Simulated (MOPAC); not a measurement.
# C3H5BCl2 (SMILES C=CCB(Cl)Cl): PM7

Aim: the adiabatic ionisation energy of C3H5BCl2 at PM7, from 2 runs. 

Program for the calculation: MOPAC 23.2.5.

13 further runs of the same task are left out: 4 that didn't finish, 9 set aside as unsound or not needed.

### Step 1. The structure to begin with

C3H5BCl2 has 11 atoms, charge 0, and is taken as a singlet. SMILES: `C=CCB(Cl)Cl`. All atoms were displaced at random from a relaxed shape. The run starts from this shape.

Bond lengths: C1–C2 1.325 Å, C2–C3 1.514 Å, C3–B4 1.569 Å, B4–Cl5 1.731 Å, B4–Cl6 1.756 Å, C1–H7 1.087 Å, C1–H8 1.093 Å, C2–H9 1.068 Å, C3–H10 1.075 Å, C3–H11 1.104 Å. Some angles: C1–C2–C3 123.8°, C2–C3–B4 108.6°, C3–B4–Cl5 121.8°, C3–B4–Cl6 118.9°, Cl5–B4–Cl6 119.3°, C1–C2–H9 120.6°, C3–C2–H9 115.4°, C2–C1–H7 120.8°, C2–C1–H8 123.5°, C2–C3–H10 109.3°.

### Step 2. A geometry optimisation at PM7

Contents of mol.mop:

```
PM7 DISP MULLIK CYCLES=300 GRADIENTS GNORM=0.01 AUX(PRECISION=6) T=10M THREADS=1
optimise of C3H5BCl2
C=CCB(Cl)Cl
C     -1.212418    -1.094938     0.792110
C     -0.704769    -0.497553    -0.276093
C      0.766887    -0.183467    -0.445848
B      0.983084     1.351613    -0.201942
Cl     1.605798     1.957219     1.295384
Cl     0.486455     2.485990    -1.446761
H     -2.280421    -1.282291     0.870091
H     -0.604563    -1.466241     1.620942
H     -1.343630    -0.129703    -1.049428
H      1.071955    -0.442930    -1.443171
H      1.361083    -0.772207     0.274495
```

Command:

```bash
$ mopac mol.mop
```

mol.out:

```text
MOPAC v23.2.5
PM7 CALCULATION RESULTS
[...]
 *  GNORM      - EXIT WHEN GRADIENT NORM DROPS BELOW 0.010
[...]
           Empirical Formula: C3 H5 B Cl2  =    11 atoms
      MOLECULAR POINT GROUP   :   C1
[...]
 CYCLE:     1 TIME:   0.008 TIME LEFT: 10.00M  GRAD.:    73.313 HEAT: -58.11657
[...]
 CYCLE:    72 TIME:   0.004 TIME LEFT:  9.99M  GRAD.:     0.091 HEAT: -61.18516
[...]
     SCF FIELD WAS ACHIEVED
[...]
                              SUM =        -61.18516 KCAL/MOL = FINAL HEAT OF FORMATION
          TOTAL ENERGY            =      -1028.28034 EV
          ELECTRONIC ENERGY       =      -3523.83774 EV
          CORE-CORE REPULSION     =       2495.55740 EV
          COSMO AREA              =        145.21 SQUARE ANGSTROMS
          COSMO VOLUME            =        140.74 CUBIC ANGSTROMS
          GRADIENT NORM           =          0.09091          =       0.02741 PER ATOM
          IONIZATION POTENTIAL    =         10.138726 EV
          HOMO LUMO ENERGIES (EV) =        -10.139 -1.537
          NO. OF FILLED LEVELS    =         17
          MOLECULAR WEIGHT        =        122.7885         POINT GROUP:  C1
[...]
                             CARTESIAN COORDINATES
   1    C       -1.077030421    -0.773311041     0.889273330
   2    C       -0.602637339    -0.517842642    -0.332324646
   3    C        0.835048884    -0.241381496    -0.606662518
   4    B        0.908581797     1.300025972    -0.223318196
   5   Cl        1.388279483     1.759522077     1.358708195
   6   Cl        0.469767700     2.485686119    -1.384182298
   7    H       -2.119306831    -0.967588079     1.091692156
   8    H       -0.468129527    -0.816356712     1.779825997
   9    H       -1.257927146    -0.498537085    -1.206340501
  10    H        1.114044841    -0.439928064    -1.657323002
  11    H        1.513539861    -0.868017090     0.002212748
           Empirical Formula: C3 H5 B Cl2  =    11 atoms
[...]
              NET ATOMIC CHARGES AND DIPOLE CONTRIBUTIONS
  ATOM NO.   TYPE          CHARGE      No. of ELECS.   s-Pop       p-Pop       d-Pop
    1          C          -0.326428        4.3264     1.09673     3.22970
    2          C          -0.102987        4.1030     1.08439     3.01860
    3          C          -0.428412        4.4284     1.06095     3.36746
    4          B           0.335551        2.6644     0.71324     1.95121
    5         Cl          -0.132527        7.1325     1.98676     5.14255     0.00321
    6         Cl          -0.133492        7.1335     1.98682     5.14366     0.00301
    7          H           0.148560        0.8514     0.85144
    8          H           0.152491        0.8475     0.84751
    9          H           0.147911        0.8521     0.85209
   10          H           0.167500        0.8325     0.83250
   11          H           0.171832        0.8282     0.82817
 DIPOLE           X         Y         Z       TOTAL
 POINT-CHG.    -0.055    -1.366    -0.425     1.432
 HYBRID        -0.053    -0.048     0.049     0.086
 SUM           -0.109    -1.414    -0.376     1.467
[...]
 * JOB ENDED NORMALLY *
[...]
```

It took 0.48 s on 1 thread of Arm Neoverse N1, shared host.

Steps, from the record of the run:

```
step  energy from the first frame kept (eV)  largest force (eV/Å)
   0                                 0.0000                1.7462
   3                                -0.0772                1.0981
   6                                -0.1000                0.1812
   9                                -0.1023                0.0866
  12                                -0.1038                0.0655
  15                                -0.1068                0.1246
  18                                -0.1104                0.0672
  21                                -0.1146                0.1058
  24                                -0.1180                0.0808
  27                                -0.1227                0.1075
  30                                -0.1279                0.1430
  33                                -0.1313                0.0612
  36                                -0.1326                0.0787
  39                                -0.1328                0.0092
  42                                -0.1329                0.0062
  45                                -0.1329                0.0032
  48                                -0.1329                0.0077
  51                                -0.1329                0.0146
  54                                -0.1330                0.0265
  57                                -0.1331                0.0031
  60                                -0.1331                0.0009
  63                                -0.1331                0.0008
  66                                -0.1331                0.0006
  69                                -0.1331                0.0008
  71                                -0.1331                0.0021
```

After the run. Bond lengths: C1–C2 1.335 Å, C2–C3 1.490 Å, C3–B4 1.590 Å, B4–Cl5 1.716 Å, B4–Cl6 1.716 Å, C1–H7 1.079 Å, C1–H8 1.080 Å, C2–H9 1.093 Å, C3–H10 1.105 Å, C3–H11 1.106 Å. Some angles: C1–C2–C3 123.2°, C2–C3–B4 100.4°, C3–B4–Cl5 119.7°, C3–B4–Cl6 119.7°, Cl5–B4–Cl6 120.7°, C1–C2–H9 121.5°, C3–C2–H9 115.4°, C2–C1–H7 123.3°, C2–C1–H8 124.2°, C2–C3–H10 112.7°.

### Step 3. The doublet cation: a structure relaxation at PM7

Contents of c3h5bcl2.mop:

```
PM7 DISP DOUBLET GNORM=0.05 UHF CHARGE=1 CYCLES=300 AUX(PRECISION=6) T=10M THREADS=1
C3H5BCl2, PM7

C -1.077030 1 -0.773311 1 0.889273 1
C -0.602637 1 -0.517843 1 -0.332325 1
C 0.835049 1 -0.241381 1 -0.606663 1
B 0.908582 1 1.300026 1 -0.223318 1
Cl 1.388279 1 1.759522 1 1.358708 1
Cl 0.469768 1 2.485686 1 -1.384182 1
H -2.119307 1 -0.967588 1 1.091692 1
H -0.468130 1 -0.816357 1 1.779826 1
H -1.257927 1 -0.498537 1 -1.206341 1
H 1.114045 1 -0.439928 1 -1.657323 1
H 1.513540 1 -0.868017 1 0.002213 1
```

Command:

```bash
$ mopac c3h5bcl2.mop
```

c3h5bcl2.out, shortened:

```text
MOPAC v23.2.5
PM7 CALCULATION RESULTS
[...]
 *  GNORM      - EXIT WHEN GRADIENT NORM DROPS BELOW 0.050
[...]
           Empirical Formula: C3 H5 B Cl2  =    11 atoms
      MOLECULAR POINT GROUP   :   C1
[...]
 CYCLE:     1 TIME:   0.016 TIME LEFT: 10.00M  GRAD.:   184.546 HEAT:  163.4370
[...]
 CYCLE:   179 TIME:   0.008 TIME LEFT:  9.97M  GRAD.:     0.100 HEAT:  153.1820
[...]
     SCF FIELD WAS ACHIEVED
[...]
                              SUM =        153.18201 KCAL/MOL = FINAL HEAT OF FORMATION
          TOTAL ENERGY            =      -1018.98587 EV
          ELECTRONIC ENERGY       =      -3502.27938 EV
          CORE-CORE REPULSION     =       2483.29351 EV
          COSMO AREA              =        144.45 SQUARE ANGSTROMS
          COSMO VOLUME            =        139.63 CUBIC ANGSTROMS
          GRADIENT NORM           =          0.09999          =       0.03015 PER ATOM
          IONIZATION POTENTIAL    =         15.315941 EV
          ALPHA SOMO LUMO (EV)    =        -15.316 -6.556
          BETA  SOMO LUMO (EV)    =        -15.673 -8.223
          NO. OF ALPHA ELECTRONS  =         17
          NO. OF BETA  ELECTRONS  =         16
          MOLECULAR WEIGHT        =        122.7885         POINT GROUP:  C1
[...]
                             CARTESIAN COORDINATES
[...]
              NET ATOMIC CHARGES AND DIPOLE CONTRIBUTIONS
  ATOM NO.   TYPE          CHARGE      No. of ELECS.   s-Pop       p-Pop       d-Pop
    1          C          -0.100851        4.1009     1.16258     2.93827
    2          C           0.127898        3.8721     1.13703     2.73507
    3          C          -0.499958        4.5000     1.08594     3.41401
    4          B           0.390431        2.6096     0.69203     1.91754
    5         Cl          -0.027684        7.0277     1.98817     5.03587     0.00365
    6         Cl           0.039823        6.9602     1.98759     4.96954     0.00305
    7          H           0.206761        0.7932     0.79324
    8          H           0.201312        0.7987     0.79869
    9          H           0.202696        0.7973     0.79730
   10          H           0.232322        0.7677     0.76768
   11          H           0.227249        0.7728     0.77275
 DIPOLE           X         Y         Z       TOTAL
 POINT-CHG.    -3.502    -5.773     0.249     6.757
[...]
                    (S**2)  =    0.762237
[...]
 * JOB ENDED NORMALLY *
[...]
```

Run time: 2.1 s. Hardware: 1 thread of Arm Neoverse N1, shared host.

Steps, from the record of the run:

```
step  energy from the first frame kept (eV)  largest force (eV/Å)
   0                                 0.0000                5.5952
   8                                -0.4029                0.4543
  16                                -0.4224                0.0982
  24                                -0.4339                0.0592
  32                                -0.4390                0.0241
  40                                -0.4394                0.0147
  48                                -0.4401                0.0234
  56                                -0.4403                0.0768
  64                                -0.4412                0.0621
  72                                -0.4424                0.0538
  80                                -0.4438                0.0327
  88                                -0.4445                0.0381
  96                                -0.4445                0.0059
 104                                -0.4446                0.0032
 112                                -0.4446                0.0024
 120                                -0.4446                0.0032
 128                                -0.4446                0.0033
 136                                -0.4447                0.0064
 144                                -0.4447                0.0026
 152                                -0.4447                0.0027
 160                                -0.4447                0.0027
 168                                -0.4447                0.0026
 176                                -0.4447                0.0026
 178                                -0.4447                0.0026
```

After the run. Bond lengths: C1–C2 1.400 Å, C2–C3 1.414 Å, C3–B4 1.692 Å, B4–Cl5 1.688 Å, B4–Cl6 1.673 Å, C1–H7 1.093 Å, C1–H8 1.090 Å, C2–H9 1.113 Å, C3–H10 1.118 Å, C3–H11 1.117 Å. Some angles: C1–C2–C3 122.9°, C2–C3–B4 102.6°, C3–B4–Cl5 116.7°, C3–B4–Cl6 117.3°, Cl5–B4–Cl6 126.0°, C1–C2–H9 118.4°, C3–C2–H9 118.6°, C2–C1–H7 122.0°, C2–C1–H8 124.2°, C2–C3–H10 116.4°.

### Step 4. What came out

At PM7:

```
                                                               quantity           value
                                    run 1, PM7: total energy at the end    -37.78861 Eh
                                              run 1, PM7: dipole moment          1.47 D
                                                run 1, PM7: HOMO energy       -10.14 eV
                                                run 1, PM7: LUMO energy        -1.54 eV
                                              run 1, PM7: HOMO–LUMO gap         8.60 eV
                                          run 1, PM7: dispersion energy    -4.17 kJ/mol
                                          run 1, PM7: heat of formation  -61.2 kcal/mol
                                doublet cation: total energy at the end    -37.44704 Eh
                             doublet cation: HOMO energy (over α and β)       -15.32 eV
                             doublet cation: LUMO energy (over α and β)        -8.22 eV
                                      doublet cation: dispersion energy    -4.04 kJ/mol
                                      doublet cation: heat of formation  153.2 kcal/mol
                                                   doublet cation: ⟨S²⟩           0.762
adiabatic ionisation energy (to the doublet cation, no zero-point term)        9.296 eV
```

**Reading.** The adiabatic ionisation energy (to the doublet cation, no zero-point term) is 9.30 eV (897 kJ/mol). The optimisation (run 1, PM7) took 71 steps and changed the energy by -0.133 eV. The optimisation (doublet cation) took 178 steps and changed the energy by -0.445 eV.
